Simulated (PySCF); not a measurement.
# CH7BN2O: core binding energies at several levels of theory, part 2 of 2

PySCF 2.14.0. Atoms count from 0. Earlier steps stand in the parts before.

## Step 7: X-ray photoelectron lines: HF, X2C

What the job is given:

```
{"job": {"kind": "xps", "xc": "HF"}, "charge": 0, "multiplicity": 1}
N     -1.104534     1.296668     0.425542
B     -0.376028     0.120139     0.132029
N     -0.985257    -1.125958    -0.134571
C      1.220574     0.152007     0.078347
O      1.790941    -0.972613    -0.572449
H     -2.109045     1.334074     0.524550
H     -0.654069     2.189110     0.564612
H     -0.396798    -1.943992    -0.224362
H     -1.975079    -1.319488    -0.089584
H      1.609130     0.138042     1.112442
H      1.594069     1.104413    -0.355204
H      1.425321    -0.994242    -1.462694
```

Level: delta-SCF UKS HF, pcX-2 on the ionised atom, pcseg-1 elsewhere, spin-free X2C.

Log:

```text
ground state, core basis on atom 0 (N), 136 functions
  cycle   1  E = -250.49178869  |g| = 5.41e-01
  cycle   2  E = -250.55615102  |g| = 2.52e-01
  cycle   3  E = -250.56829941  |g| = 6.53e-02
  cycle   4  E = -250.56944962  |g| = 1.03e-02
  cycle   5  E = -250.56948428  |g| = 3.11e-03
  cycle   6  E = -250.56948726  |g| = 8.58e-04
  cycle   7  E = -250.56948754  |g| = 2.23e-04
  E(ground) = -250.56948754 Eh
hole in N 1s of atom 0
  cycle   1  E = -235.02534329  |g| = 1.84e+00
  cycle   2  E = -235.46382254  |g| = 9.61e-01
  cycle   3  E = -235.70140633  |g| = 1.02e-01
  cycle   4  E = -235.70496267  |g| = 2.36e-02
  cycle   5  E = -235.70538811  |g| = 1.41e-02
  cycle   6  E = -235.70563478  |g| = 5.67e-03
  cycle   7  E = -235.70568514  |g| = 1.84e-03
  cycle   8  E = -235.70568956  |g| = 7.25e-04
  cycle   9  E = -235.70569013  |g| = 2.18e-04
  E(ion) = -235.70569013 Eh   <S^2> = 0.7736   hole on atom = 1.000   binding energy = 404.465 eV
ground state, core basis on atom 1 (B), 136 functions
  cycle   1  E = -250.55433865  |g| = 2.77e-02
  cycle   2  E = -250.55445821  |g| = 5.85e-03
  cycle   3  E = -250.55446554  |g| = 2.66e-03
  cycle   4  E = -250.55446714  |g| = 4.02e-04
  E(ground) = -250.55446714 Eh
hole in B 1s of atom 1
  cycle   1  E = -242.97195250  |g| = 1.17e+00
  cycle   2  E = -243.25178319  |g| = 5.04e-01
  cycle   3  E = -243.35218329  |g| = 1.24e-01
  cycle   4  E = -243.35868302  |g| = 2.79e-02
  cycle   5  E = -243.35919563  |g| = 1.24e-02
  cycle   6  E = -243.35946354  |g| = 7.22e-03
  cycle   7  E = -243.35960867  |g| = 4.12e-03
  cycle   8  E = -243.35965752  |g| = 2.27e-03
  cycle   9  E = -243.35967839  |g| = 1.01e-03
  cycle  10  E = -243.35968213  |g| = 4.56e-04
  E(ion) = -243.35968213 Eh   <S^2> = 0.7813   hole on atom = 1.000   binding energy = 195.780 eV
ground state, core basis on atom 3 (C), 136 functions
  cycle   1  E = -250.56017779  |g| = 2.93e-02
  cycle   2  E = -250.56028446  |g| = 5.15e-03
  cycle   3  E = -250.56029099  |g| = 2.23e-03
  cycle   4  E = -250.56029221  |g| = 4.70e-04
  E(ground) = -250.56029221 Eh
hole in C 1s of atom 3
  cycle   1  E = -239.31603505  |g| = 1.49e+00
  cycle   2  E = -239.66325408  |g| = 7.77e-01
  cycle   3  E = -239.85364662  |g| = 1.27e-01
  cycle   4  E = -239.85974855  |g| = 3.85e-02
  cycle   5  E = -239.86056931  |g| = 1.76e-02
  cycle   6  E = -239.86111957  |g| = 1.06e-02
  cycle   7  E = -239.86145463  |g| = 4.00e-03
  cycle   8  E = -239.86149570  |g| = 1.86e-03
  cycle   9  E = -239.86150201  |g| = 9.68e-04
  cycle  10  E = -239.86150416  |g| = 4.14e-04
  E(ion) = -239.86150416 Eh   <S^2> = 0.7938   hole on atom = 1.000   binding energy = 291.129 eV
ground state, core basis on atom 4 (O), 136 functions
  cycle   1  E = -250.58875395  |g| = 3.47e-02
  cycle   2  E = -250.58885404  |g| = 6.90e-03
  cycle   3  E = -250.58886129  |g| = 3.78e-03
  cycle   4  E = -250.58886373  |g| = 4.42e-04
  E(ground) = -250.58886373 Eh
hole in O 1s of atom 4
  cycle   1  E = -230.03090621  |g| = 2.19e+00
  cycle   2  E = -230.55248826  |g| = 1.14e+00
  cycle   3  E = -230.82447386  |g| = 1.05e-01
  cycle   4  E = -230.82765278  |g| = 2.17e-02
  cycle   5  E = -230.82803700  |g| = 1.19e-02
  cycle   6  E = -230.82820124  |g| = 4.56e-03
  cycle   7  E = -230.82823041  |g| = 1.56e-03
  cycle   8  E = -230.82823320  |g| = 6.52e-04
  cycle   9  E = -230.82823362  |g| = 1.89e-04
  E(ion) = -230.82823362 Eh   <S^2> = 0.7699   hole on atom = 1.000   binding energy = 537.714 eV
```

Run time: 12 s. Hardware: 1 thread of Arm Neoverse V1, shared host; peak memory 0.43 GiB.

Binding energies by hole, beside the orbital energy of the ground state; the difference holds orbital relaxation and, for a density functional, its self-interaction error:

```tsv
hole	stands for	environment	ΔSCF (eV)	−ε (eV)	⟨S²⟩
N1s on N0	N0, N2	nitrogen bonded to B, 2 H	404.46	423.0	0.774
B1s on B1	B1	boron bonded to C, 2 N	195.78	206.3	0.781
C1s on C3	C3	sp3 CH2 bonded to B and O	291.13	306.0	0.794
O1s on O4	O4	alcohol oxygen	537.71	559.4	0.770
```

Each hole run stands for the others of its class of like atoms.

## Step 8: Core holes by ΔSCF: SCAN, X2C

Settings changed since step 7:

```diff
@@ -1,2 +1,2 @@
-{"job": {"kind": "xps", "xc": "HF"}, "charge": 0, "multiplicity": 1}
+{"job": {"kind": "xps", "basis": "pcX-1"}, "charge": 0, "multiplicity": 1}
 N     -1.104534     1.296668     0.425542
```

Level: delta-SCF UKS SCAN, pcX-1 on the ionised atom, pcseg-1 elsewhere, spin-free X2C.

Log:

```text
ground state, core basis on atom 0 (N), 115 functions
  cycle   1  E = -251.81350192  |g| = 7.80e-01
  cycle   2  E = -251.66577304  |g| = 1.16e+00
  cycle   3  E = -251.93907243  |g| = 1.16e-01
  cycle   4  E = -251.94157403  |g| = 4.32e-02
  cycle   5  E = -251.94193777  |g| = 9.68e-03
  cycle   6  E = -251.94195375  |g| = 4.30e-03
  cycle   7  E = -251.94195802  |g| = 1.07e-03
  cycle   8  E = -251.94195722  |g| = 4.16e-04
  E(ground) = -251.95443363 Eh
hole in N 1s of atom 0
  cycle   1  E = -236.38621825  |g| = 1.85e+00
  cycle   2  E = -233.88016878  |g| = 2.50e+00
  cycle   3  E = -236.58642808  |g| = 1.07e+00
  cycle   4  E = -237.03273793  |g| = 2.93e-01
  cycle   5  E = -237.06017058  |g| = 1.27e-01
  cycle   6  E = -237.06558637  |g| = 4.45e-02
  cycle   7  E = -237.06654635  |g| = 7.95e-03
  cycle   8  E = -237.06657097  |g| = 4.04e-03
  cycle   9  E = -237.06657907  |g| = 1.54e-03
  cycle  10  E = -237.06658004  |g| = 4.88e-04
  E(ion) = -237.07912251 Eh   <S^2> = 0.7631   hole on atom = 1.000   binding energy = 404.778 eV
ground state, core basis on atom 1 (B), 115 functions
  cycle   1  E = -251.94049209  |g| = 3.67e-02
  cycle   2  E = -251.94011419  |g| = 5.09e-02
  cycle   3  E = -251.94069991  |g| = 7.71e-03
  cycle   4  E = -251.94071161  |g| = 2.95e-03
  cycle   5  E = -251.94071214  |g| = 4.47e-04
  E(ground) = -251.95631085 Eh
hole in B 1s of atom 1
  cycle   1  E = -244.36201677  |g| = 1.18e+00
  cycle   2  E = -243.17028972  |g| = 1.81e+00
  cycle   3  E = -244.60009624  |g| = 6.11e-01
  cycle   4  E = -244.72797029  |g| = 2.59e-01
  cycle   5  E = -244.75245128  |g| = 8.13e-02
  cycle   6  E = -244.75460640  |g| = 4.55e-02
  cycle   7  E = -244.75559578  |g| = 1.67e-02
  cycle   8  E = -244.75576448  |g| = 8.08e-03
  cycle   9  E = -244.75583139  |g| = 3.57e-03
  cycle  10  E = -244.75585691  |g| = 2.79e-03
  cycle  11  E = -244.75586414  |g| = 9.65e-04
  cycle  12  E = -244.75586494  |g| = 1.83e-04
  E(ion) = -244.77288608 Eh   <S^2> = 0.7864   hole on atom = 1.000   binding energy = 195.471 eV
ground state, core basis on atom 3 (C), 115 functions
  cycle   1  E = -251.94103517  |g| = 3.35e-02
  cycle   2  E = -251.94085162  |g| = 4.20e-02
  cycle   3  E = -251.94123886  |g| = 5.48e-03
  cycle   4  E = -251.94124243  |g| = 3.99e-03
  cycle   5  E = -251.94124545  |g| = 5.40e-04
  cycle   6  E = -251.94124508  |g| = 1.13e-04
  E(ground) = -251.95545312 Eh
hole in C 1s of atom 3
  cycle   1  E = -240.69155168  |g| = 1.50e+00
  cycle   2  E = -238.12597735  |g| = 2.44e+00
  cycle   3  E = -240.86428146  |g| = 9.22e-01
  cycle   4  E = -241.18522754  |g| = 3.80e-01
  cycle   5  E = -241.23449811  |g| = 1.33e-01
  cycle   6  E = -241.23961597  |g| = 5.92e-02
  cycle   7  E = -241.24108464  |g| = 8.20e-03
  cycle   8  E = -241.24112575  |g| = 4.17e-03
  cycle   9  E = -241.24113922  |g| = 2.07e-03
  cycle  10  E = -241.24114323  |g| = 1.59e-03
  cycle  11  E = -241.24114447  |g| = 6.31e-04
  cycle  12  E = -241.24114475  |g| = 1.33e-04
  E(ion) = -241.25426724 Eh   <S^2> = 0.7715   hole on atom = 1.000   binding energy = 291.194 eV
ground state, core basis on atom 4 (O), 115 functions
  cycle   1  E = -251.94092460  |g| = 3.93e-02
  cycle   2  E = -251.94071542  |g| = 4.43e-02
  cycle   3  E = -251.94121208  |g| = 5.46e-03
  cycle   4  E = -251.94121694  |g| = 3.92e-03
  cycle   5  E = -251.94122003  |g| = 3.66e-04
  E(ground) = -251.95353226 Eh
hole in O 1s of atom 4
  cycle   1  E = -231.36973196  |g| = 2.21e+00
  cycle   2  E = -229.23786040  |g| = 2.57e+00
  cycle   3  E = -231.74783837  |g| = 9.45e-01
  cycle   4  E = -232.10708374  |g| = 3.42e-01
  cycle   5  E = -232.14536539  |g| = 1.51e-01
  cycle   6  E = -232.15398642  |g| = 6.04e-02
  cycle   7  E = -232.15563208  |g| = 1.47e-02
  cycle   8  E = -232.15572168  |g| = 4.79e-03
  cycle   9  E = -232.15573459  |g| = 1.02e-03
  cycle  10  E = -232.15573542  |g| = 3.30e-04
  E(ion) = -232.16966894 Eh   <S^2> = 0.7614   hole on atom = 1.000   binding energy = 538.346 eV
```

Wall time 21 s (1 thread of Arm Neoverse V1, shared host); peak memory 0.39 GiB.

The holes in one table. −ε is the ground-state orbital energy:

```tsv
hole	stands for	environment	ΔSCF (eV)	−ε (eV)	⟨S²⟩
N1s on N0	N0, N2	nitrogen bonded to B, 2 H	404.78	385.1	0.763
B1s on B1	B1	boron bonded to C, 2 N	195.47	179.3	0.786
C1s on C3	C3	sp3 CH2 bonded to B and O	291.19	273.8	0.772
O1s on O4	O4	alcohol oxygen	538.35	515.7	0.761
```

Each hole run stands for the others of its class of like atoms.

## Step 9: Core holes by ΔSCF: SCAN, X2C

Settings changed since step 8:

```diff
@@ -1,2 +1,2 @@
-{"job": {"kind": "xps", "basis": "pcX-1"}, "charge": 0, "multiplicity": 1}
+{"job": {"kind": "xps", "basis": "def2-TZVP"}, "charge": 0, "multiplicity": 1}
 N     -1.104534     1.296668     0.425542
```

Level: delta-SCF UKS SCAN, def2-TZVP on the ionised atom, pcseg-1 elsewhere, spin-free X2C.

Log:

```text
ground state, core basis on atom 0 (N), 122 functions
  cycle   1  E = -251.83897679  |g| = 7.90e-01
  cycle   2  E = -251.67807162  |g| = 1.19e+00
  cycle   3  E = -251.96929575  |g| = 1.09e-01
  cycle   4  E = -251.97150615  |g| = 4.29e-02
  cycle   5  E = -251.97188379  |g| = 9.47e-03
  cycle   6  E = -251.97189920  |g| = 4.16e-03
  cycle   7  E = -251.97190251  |g| = 9.03e-04
  cycle   8  E = -251.97190294  |g| = 3.64e-04
  E(ground) = -251.98490479 Eh
hole in N 1s of atom 0
  cycle   1  E = -236.41197440  |g| = 1.80e+00
  cycle   2  E = -233.95220229  |g| = 2.35e+00
  cycle   3  E = -236.57104682  |g| = 1.09e+00
  cycle   4  E = -237.04111350  |g| = 2.96e-01
  cycle   5  E = -237.07192093  |g| = 1.33e-01
  cycle   6  E = -237.07790821  |g| = 4.58e-02
  cycle   7  E = -237.07892033  |g| = 8.43e-03
  cycle   8  E = -237.07895125  |g| = 3.93e-03
  cycle   9  E = -237.07895792  |g| = 1.69e-03
  cycle  10  E = -237.07895983  |g| = 5.30e-04
  cycle  11  E = -237.07895975  |g| = 1.69e-04
  E(ion) = -237.09156631 Eh   <S^2> = 0.7627   hole on atom = 1.000   binding energy = 405.268 eV
ground state, core basis on atom 1 (B), 122 functions
  cycle   1  E = -251.95776806  |g| = 3.22e-02
  cycle   2  E = -251.95764744  |g| = 3.62e-02
  cycle   3  E = -251.95795043  |g| = 8.42e-03
  cycle   4  E = -251.95796153  |g| = 3.23e-03
  cycle   5  E = -251.95796469  |g| = 2.29e-04
  E(ground) = -251.97375687 Eh
hole in B 1s of atom 1
  cycle   1  E = -244.37713914  |g| = 1.16e+00
  cycle   2  E = -243.32525054  |g| = 1.68e+00
  cycle   3  E = -244.61410904  |g| = 5.90e-01
  cycle   4  E = -244.73559589  |g| = 2.50e-01
  cycle   5  E = -244.75898107  |g| = 7.62e-02
  cycle   6  E = -244.76094563  |g| = 4.05e-02
  cycle   7  E = -244.76175003  |g| = 1.42e-02
  cycle   8  E = -244.76187892  |g| = 7.09e-03
  cycle   9  E = -244.76193893  |g| = 3.38e-03
  cycle  10  E = -244.76196580  |g| = 2.50e-03
  cycle  11  E = -244.76197192  |g| = 8.98e-04
  cycle  12  E = -244.76197150  |g| = 1.93e-04
  E(ion) = -244.77978319 Eh   <S^2> = 0.7805   hole on atom = 1.000   binding energy = 195.758 eV
ground state, core basis on atom 3 (C), 122 functions
  cycle   1  E = -251.96261342  |g| = 1.56e-02
  cycle   2  E = -251.96262938  |g| = 1.17e-02
  cycle   3  E = -251.96265778  |g| = 4.48e-03
  cycle   4  E = -251.96266056  |g| = 9.55e-04
  cycle   5  E = -251.96266063  |g| = 4.58e-04
  E(ground) = -251.97713604 Eh
hole in C 1s of atom 3
  cycle   1  E = -240.71180889  |g| = 1.47e+00
  cycle   2  E = -238.11539879  |g| = 2.31e+00
  cycle   3  E = -240.81107426  |g| = 9.85e-01
  cycle   4  E = -241.18074992  |g| = 4.06e-01
  cycle   5  E = -241.24023191  |g| = 1.47e-01
  cycle   6  E = -241.24671781  |g| = 6.90e-02
  cycle   7  E = -241.24876143  |g| = 8.99e-03
  cycle   8  E = -241.24880861  |g| = 4.36e-03
  cycle   9  E = -241.24882347  |g| = 2.29e-03
  cycle  10  E = -241.24882718  |g| = 1.75e-03
  cycle  11  E = -241.24882907  |g| = 7.50e-04
  cycle  12  E = -241.24882980  |g| = 1.57e-04
  E(ion) = -241.26190107 Eh   <S^2> = 0.7705   hole on atom = 1.000   binding energy = 291.576 eV
ground state, core basis on atom 4 (O), 122 functions
  cycle   1  E = -251.98673576  |g| = 2.96e-02
  cycle   2  E = -251.98654856  |g| = 4.13e-02
  cycle   3  E = -251.98685461  |g| = 6.84e-03
  cycle   4  E = -251.98686232  |g| = 2.61e-03
  cycle   5  E = -251.98686356  |g| = 3.68e-04
  E(ground) = -251.99997485 Eh
hole in O 1s of atom 4
  cycle   1  E = -231.40264046  |g| = 2.13e+00
  cycle   2  E = -229.26586296  |g| = 2.37e+00
  cycle   3  E = -231.71886918  |g| = 9.97e-01
  cycle   4  E = -232.13395291  |g| = 3.27e-01
  cycle   5  E = -232.16698879  |g| = 1.60e-01
  cycle   6  E = -232.17688163  |g| = 6.10e-02
  cycle   7  E = -232.17857216  |g| = 1.50e-02
  cycle   8  E = -232.17866692  |g| = 4.72e-03
  cycle   9  E = -232.17867858  |g| = 1.05e-03
  cycle  10  E = -232.17867988  |g| = 3.77e-04
  E(ion) = -232.19281137 Eh   <S^2> = 0.7612   hole on atom = 1.000   binding energy = 538.980 eV
```

It took 25 s on 1 thread of Arm Neoverse V1, shared host; peak memory 0.4 GiB.

The holes in one table. −ε is the ground-state orbital energy:

```tsv
hole	stands for	environment	ΔSCF (eV)	−ε (eV)	⟨S²⟩
N1s on N0	N0, N2	nitrogen bonded to B, 2 H	405.27	385.2	0.763
B1s on B1	B1	boron bonded to C, 2 N	195.76	179.4	0.781
C1s on C3	C3	sp3 CH2 bonded to B and O	291.58	273.8	0.771
O1s on O4	O4	alcohol oxygen	538.98	516.1	0.761
```

Each hole run stands for the others of its class of like atoms.

## Step 10: X-ray photoelectron lines: SCAN, non-relativistic

Settings changed since step 9:

```diff
@@ -1,2 +1,2 @@
-{"job": {"kind": "xps", "basis": "def2-TZVP"}, "charge": 0, "multiplicity": 1}
+{"job": {"kind": "xps", "x2c": false}, "charge": 0, "multiplicity": 1}
 N     -1.104534     1.296668     0.425542
```

Level: delta-SCF UKS SCAN, pcX-2 on the ionised atom, pcseg-1 elsewhere, non-relativistic.

Log:

```text
ground state, core basis on atom 0 (N), 136 functions
  cycle   1  E = -251.71553589  |g| = 7.84e-01
  cycle   2  E = -251.55753332  |g| = 1.18e+00
  cycle   3  E = -251.84350889  |g| = 1.08e-01
  cycle   4  E = -251.84555727  |g| = 4.69e-02
  cycle   5  E = -251.84600727  |g| = 9.90e-03
  cycle   6  E = -251.84602090  |g| = 4.67e-03
  cycle   7  E = -251.84602764  |g| = 1.07e-03
  cycle   8  E = -251.84602803  |g| = 3.58e-04
  E(ground) = -251.85857643 Eh
hole in N 1s of atom 0
  cycle   1  E = -236.29101722  |g| = 1.85e+00
  cycle   2  E = -233.79293991  |g| = 2.54e+00
  cycle   3  E = -236.51753204  |g| = 1.04e+00
  cycle   4  E = -236.94387461  |g| = 3.00e-01
  cycle   5  E = -236.97246309  |g| = 1.23e-01
  cycle   6  E = -236.97761652  |g| = 4.35e-02
  cycle   7  E = -236.97852781  |g| = 8.06e-03
  cycle   8  E = -236.97855424  |g| = 4.53e-03
  cycle   9  E = -236.97856217  |g| = 1.66e-03
  cycle  10  E = -236.97856491  |g| = 5.46e-04
  cycle  11  E = -236.97856397  |g| = 1.81e-04
  E(ion) = -236.99092370 Eh   <S^2> = 0.7637   hole on atom = 1.000   binding energy = 404.569 eV
ground state, core basis on atom 1 (B), 136 functions
  cycle   1  E = -251.82892721  |g| = 4.13e-02
  cycle   2  E = -251.82885369  |g| = 3.15e-02
  cycle   3  E = -251.82905484  |g| = 1.35e-02
  cycle   4  E = -251.82909097  |g| = 5.68e-03
  cycle   5  E = -251.82909825  |g| = 3.04e-04
  E(ground) = -251.84512857 Eh
hole in B 1s of atom 1
  cycle   1  E = -244.24973194  |g| = 1.18e+00
  cycle   2  E = -242.98766304  |g| = 1.87e+00
  cycle   3  E = -244.49313401  |g| = 6.10e-01
  cycle   4  E = -244.61841788  |g| = 2.66e-01
  cycle   5  E = -244.64392900  |g| = 8.20e-02
  cycle   6  E = -244.64609432  |g| = 4.58e-02
  cycle   7  E = -244.64709355  |g| = 1.63e-02
  cycle   8  E = -244.64724607  |g| = 7.36e-03
  cycle   9  E = -244.64729886  |g| = 3.36e-03
  cycle  10  E = -244.64731950  |g| = 2.69e-03
  cycle  11  E = -244.64732653  |g| = 1.07e-03
  cycle  12  E = -244.64732842  |g| = 3.34e-04
  E(ion) = -244.66445269 Eh   <S^2> = 0.7855   hole on atom = 1.000   binding energy = 195.396 eV
ground state, core basis on atom 3 (C), 136 functions
  cycle   1  E = -251.83560471  |g| = 3.93e-02
  cycle   2  E = -251.83561223  |g| = 1.20e-02
  cycle   3  E = -251.83560622  |g| = 1.29e-02
  cycle   4  E = -251.83564394  |g| = 1.62e-03
  cycle   5  E = -251.83564471  |g| = 5.43e-04
  cycle   6  E = -251.83564463  |g| = 7.56e-05
  E(ground) = -251.84970209 Eh
hole in C 1s of atom 3
  cycle   1  E = -240.58653242  |g| = 1.50e+00
  cycle   2  E = -237.91608019  |g| = 2.48e+00
  cycle   3  E = -240.74970152  |g| = 9.36e-01
  cycle   4  E = -241.08059435  |g| = 3.91e-01
  cycle   5  E = -241.13224302  |g| = 1.39e-01
  cycle   6  E = -241.13772356  |g| = 6.20e-02
  cycle   7  E = -241.13932579  |g| = 9.74e-03
  cycle   8  E = -241.13937695  |g| = 4.83e-03
  cycle   9  E = -241.13939293  |g| = 2.45e-03
  cycle  10  E = -241.13939689  |g| = 1.93e-03
  cycle  11  E = -241.13939977  |g| = 7.24e-04
  cycle  12  E = -241.13939975  |g| = 1.67e-04
  E(ion) = -241.15235168 Eh   <S^2> = 0.7721   hole on atom = 1.000   binding energy = 291.090 eV
ground state, core basis on atom 4 (O), 136 functions
  cycle   1  E = -251.86129174  |g| = 5.22e-02
  cycle   2  E = -251.86123426  |g| = 2.51e-02
  cycle   3  E = -251.86121255  |g| = 2.86e-02
  cycle   4  E = -251.86135295  |g| = 2.56e-03
  cycle   5  E = -251.86135448  |g| = 5.00e-04
  E(ground) = -251.87409261 Eh
hole in O 1s of atom 4
  cycle   1  E = -231.28969505  |g| = 2.21e+00
  cycle   2  E = -229.10174821  |g| = 2.62e+00
  cycle   3  E = -231.69207059  |g| = 9.32e-01
  cycle   4  E = -232.03797022  |g| = 3.54e-01
  cycle   5  E = -232.07984441  |g| = 1.53e-01
  cycle   6  E = -232.08876754  |g| = 6.12e-02
  cycle   7  E = -232.09044091  |g| = 1.54e-02
  cycle   8  E = -232.09054060  |g| = 4.87e-03
  cycle   9  E = -232.09055281  |g| = 1.11e-03
  cycle  10  E = -232.09055390  |g| = 3.72e-04
  E(ion) = -232.10408529 Eh   <S^2> = 0.7620   hole on atom = 1.000   binding energy = 537.969 eV
```

Run time: 26 s. Hardware: 1 thread of Arm Neoverse V1, shared host; peak memory 0.46 GiB.

Binding energies by hole, beside the orbital energy of the ground state; the difference holds orbital relaxation and, for a density functional, its self-interaction error:

```tsv
hole	stands for	environment	ΔSCF (eV)	−ε (eV)	⟨S²⟩
N1s on N0	N0, N2	nitrogen bonded to B, 2 H	404.57	385.2	0.764
B1s on B1	B1	boron bonded to C, 2 N	195.40	179.3	0.785
C1s on C3	C3	sp3 CH2 bonded to B and O	291.09	273.8	0.772
O1s on O4	O4	alcohol oxygen	537.97	515.9	0.762
```

Each hole run stands for the others of its class of like atoms.

## Step 11: What came out

What follows sums up all 2 parts.

| quantity | value |
| --- | --- |
| point group | C1 |
| rotational constants (main isotopes) | 8.32, 3.57, 2.58 GHz |
| N1s binding energies, SCAN/pcX-2 | N0 404.78 eV |
| B1s binding energies, SCAN/pcX-2 | B1 195.44 eV |
| C1s binding energies, SCAN/pcX-2 | C3 291.19 eV |
| O1s binding energies, SCAN/pcX-2 | O4 538.35 eV |
| N1s binding energies, B3LYP/pcX-2 | N0 404.72 eV |
| B1s binding energies, B3LYP/pcX-2 | B1 195.75 eV |
| C1s binding energies, B3LYP/pcX-2 | C3 291.23 eV |
| O1s binding energies, B3LYP/pcX-2 | O4 538.17 eV |
| N1s binding energies, PBE0/pcX-2 | N0 404.23 eV |
| B1s binding energies, PBE0/pcX-2 | B1 195.07 eV |
| C1s binding energies, PBE0/pcX-2 | C3 290.69 eV |
| O1s binding energies, PBE0/pcX-2 | O4 537.68 eV |
| N1s binding energies, PBE/pcX-2 | N0 403.87 eV |
| B1s binding energies, PBE/pcX-2 | B1 194.53 eV |
| C1s binding energies, PBE/pcX-2 | C3 290.25 eV |
| O1s binding energies, PBE/pcX-2 | O4 537.39 eV |
| N1s binding energies, HF/pcX-2 | N0 404.46 eV |
| B1s binding energies, HF/pcX-2 | B1 195.78 eV |
| C1s binding energies, HF/pcX-2 | C3 291.13 eV |
| O1s binding energies, HF/pcX-2 | O4 537.71 eV |
| N1s binding energies, SCAN/pcX-1 | N0 404.78 eV |
| B1s binding energies, SCAN/pcX-1 | B1 195.47 eV |
| C1s binding energies, SCAN/pcX-1 | C3 291.19 eV |
| O1s binding energies, SCAN/pcX-1 | O4 538.35 eV |
| N1s binding energies, SCAN/def2-TZVP | N0 405.27 eV |
| B1s binding energies, SCAN/def2-TZVP | B1 195.76 eV |
| C1s binding energies, SCAN/def2-TZVP | C3 291.58 eV |
| O1s binding energies, SCAN/def2-TZVP | O4 538.98 eV |
| N1s binding energies, SCAN/pcX-2, non-relativistic | N0 404.57 eV |
| B1s binding energies, SCAN/pcX-2, non-relativistic | B1 195.40 eV |
| C1s binding energies, SCAN/pcX-2, non-relativistic | C3 291.09 eV |
| O1s binding energies, SCAN/pcX-2, non-relativistic | O4 537.97 eV |

In words: Single values in the summary come from the first run of each kind that ended normally (SCAN/pcX-2), which need not be the best level. The optimisation took 9 steps and gained 0.154 eV; among the close pairs (by a distance rule), B1–C3 changed most, from 1.642 to 1.598 Å.
